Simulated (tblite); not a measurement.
# C2H5BS (SMILES B1CSC1) at IPEA1-xTB

What is the solvation energy at fixed shape (GBSA, benzene) of C2H5BS at IPEA1-xTB? 

The calculation is run with tblite 0.8.0.

2 further runs of the same task are left out: 2 set aside as unsound or not needed.

**1. Starting point**

C2H5BS has 9 atoms, charge 0, and is taken as a singlet. As SMILES, `B1CSC1`. The coordinates come from a PBE0-D4/def2-TZVP relaxation.

Bond lengths: B1–C2 1.570 Å, C2–S3 1.830 Å, B1–C4 1.570 Å, S3–C4 1.830 Å, B1–H5 1.198 Å, C2–H6 1.094 Å, C2–H7 1.094 Å, C4–H8 1.094 Å, C4–H9 1.094 Å. Some angles: B1–C2–S3 89.3°, C2–B1–C4 99.5°, C2–S3–C4 81.8°, B1–C4–S3 89.3°, B1–C2–H6 115.6°, B1–C2–H7 115.7°, S3–C2–H6 114.0°, S3–C2–H7 113.9°, C2–B1–H5 130.2°, C4–B1–H5 130.2°.

**2. A calculation of the kind “dissociation” at IPEA1-xTB**

Input file run.py:

```python
import json
import numpy as np
from tblite.interface import Calculator

symbols = ["B", "C", "S", "C", "H", "H", "H", "H", "H"]
numbers = np.array([5, 6, 16, 6, 1, 1, 1, 1, 1])
positions = np.array([  # bohr
    [-0.752300, 0.960359, -0.859258],
    [2.136524, 0.874943, -0.185193],
    [1.569984, -1.968339, 1.701509],
    [-1.678833, -1.422775, 0.647231],
    [-1.908812, 2.411480, -2.154666],
    [3.419648, 0.584114, -1.780689],
    [2.849140, 2.478187, 0.909525],
    [-2.460801, -2.957043, -0.497754],
    [-3.007310, -1.048609, 2.187169],
])

def run(atoms, charge, uhf):
    xtb = Calculator("IPEA1-xTB", numbers[atoms], positions[atoms], charge=charge, uhf=uhf)
    xtb.set("verbosity", 0)
    xtb.add("spin-polarization", 1.0)
    return xtb.singlepoint()

sp = run(list(range(len(numbers))), 0, 0)
a, b = [0, 1, 2, 3, 4, 5, 6, 8], [7]  # atoms on either side of the bond
channels = [[0, 1, 0, 1], [1, 0, -1, 0]]  # charge and unpaired electrons of a, then of b
print(f"whole molecule: E = {sp.get('energy'):.8f} Eh")
print("fragment a:", " ".join(symbols[i] for i in a), "  fragment b:", " ".join(symbols[i] for i in b))
de = []
for qa, na, qb, nb in channels:
    ea, eb = run(a, qa, na).get("energy"), run(b, qb, nb).get("energy")
    de.append(float(ea + eb - sp.get("energy")))
    print(f"a({qa:+d}, {na}) + b({qb:+d}, {nb}): E(a) = {ea:.6f}, E(b) = {eb:.6f} Eh, snapping energy {de[-1] * 2625.4996:.3f} kJ/mol")
out = {k: np.asarray(sp.get(k)).tolist() for k in ("energy", "gradient", "charges", "dipole", "orbital-energies", "orbital-occupations")}
out.update(symbols=symbols, positions=(positions * 0.529177210903).tolist(), snap=de)
json.dump(out, open("results.json", "w"))
```

Run with:

```sh
$ python run.py
```

Output:

```text
whole molecule: E = -12.93483733 Eh
fragment a: B C S C H H H H   fragment b: H
a(+0, 1) + b(+0, 1): E(a) = -12.279683, E(b) = -0.422487 Eh, snapping energy 610.869 kJ/mol
a(+1, 0) + b(-1, 0): E(a) = -11.783272, E(b) = -0.620929 Eh, snapping energy 1393.184 kJ/mol
```

It took 0.5 s on 1 thread of Intel Xeon at 2.50GHz (Skylake/Cascade Lake), shared host; peak memory 0.07 GiB.

**3. A calculation of the kind “dissociation” at IPEA1-xTB (GBSA benzene)**

Input file script.py:

```python
import json
import numpy as np
from tblite.interface import Calculator

symbols = ["B", "C", "S", "C", "H", "H", "H", "H", "H"]
numbers = np.array([5, 6, 16, 6, 1, 1, 1, 1, 1])
positions = np.array([  # bohr
    [-0.752300, 0.960359, -0.859258],
    [2.136524, 0.874943, -0.185193],
    [1.569984, -1.968339, 1.701509],
    [-1.678833, -1.422775, 0.647231],
    [-1.908812, 2.411480, -2.154666],
    [3.419648, 0.584114, -1.780689],
    [2.849140, 2.478187, 0.909525],
    [-2.460801, -2.957043, -0.497754],
    [-3.007310, -1.048609, 2.187169],
])

def run(atoms, charge, uhf):
    tb = Calculator("IPEA1-xTB", numbers[atoms], positions[atoms], charge=charge, uhf=uhf)
    tb.set("verbosity", 0)
    tb.add("spin-polarization", 1.0)
    tb.add("gbsa-solvation", "benzene")
    return tb.singlepoint()

sp = run(list(range(len(numbers))), 0, 0)
a, b = [0, 1, 2, 3, 4, 5, 6, 7], [8]  # atoms on either side of the bond
channels = [[0, 1, 0, 1], [1, 0, -1, 0]]  # charge and unpaired electrons of a, then of b
print(f"whole molecule: E = {sp.get('energy'):.8f} Eh")
print("fragment a:", " ".join(symbols[i] for i in a), "  fragment b:", " ".join(symbols[i] for i in b))
de = []
for qa, na, qb, nb in channels:
    ea, eb = run(a, qa, na).get("energy"), run(b, qb, nb).get("energy")
    de.append(float(ea + eb - sp.get("energy")))
    print(f"a({qa:+d}, {na}) + b({qb:+d}, {nb}): E(a) = {ea:.6f}, E(b) = {eb:.6f} Eh, snapping energy {de[-1] * 27.211386:.3f} eV")
out = {k: np.asarray(sp.get(k)).tolist() for k in ("energy", "gradient", "charges", "dipole", "orbital-energies", "orbital-occupations")}
out.update(symbols=symbols, positions=(positions * 0.529177210903).tolist(), snap=de)
json.dump(out, open("results.json", "w"))
```

Run with:

```sh
$ python script.py
```

Output:

```text
whole molecule: E = -12.94137549 Eh
fragment a: B C S C H H H H   fragment b: H
a(+0, 1) + b(+0, 1): E(a) = -12.286700, E(b) = -0.420323 Eh, snapping energy 6.377 eV
a(+1, 0) + b(-1, 0): E(a) = -11.860977, E(b) = -0.752255 Eh, snapping energy 8.929 eV
```

Run time: 0.5 s. Hardware: 1 thread of Intel Xeon at 2.50GHz (Skylake/Cascade Lake), shared host; peak memory 0.069 GiB.

**4. Summary of results**

Level: IPEA1-xTB.

| quantity | value |
| --- | --- |
| gas phase: total energy | -12.93484 Eh |
| gas phase: dipole moment | 1.29 D |
| gas phase: HOMO energy | -10.92 eV |
| gas phase: LUMO energy | -7.36 eV |
| gas phase: HOMO–LUMO gap | 3.57 eV |
| gas phase: largest force on an atom | 1.057 eV/Å |
| GBSA, benzene: total energy | -12.94138 Eh |
| GBSA, benzene: dipole moment | 1.34 D |
| GBSA, benzene: HOMO energy | -10.93 eV |
| GBSA, benzene: LUMO energy | -7.31 eV |
| GBSA, benzene: HOMO–LUMO gap | 3.61 eV |
| GBSA, benzene: largest force on an atom | 1.128 eV/Å |
| energy change from gas to solvent at fixed shape | -0.178 eV |

In words: The solvent model (GBSA, benzene) lowers the energy by 0.18 eV (−4.1 kcal/mol) at the same shape. The largest force (GBSA, benzene) is 1.13 eV/Å: the shape isn't a stationary point for this species at this level. The largest force (gas phase) is 1.06 eV/Å: the shape isn't a stationary point for this species at this level. Mulliken charges (gas phase) run from -0.15 on S3 to +0.07 on H7.
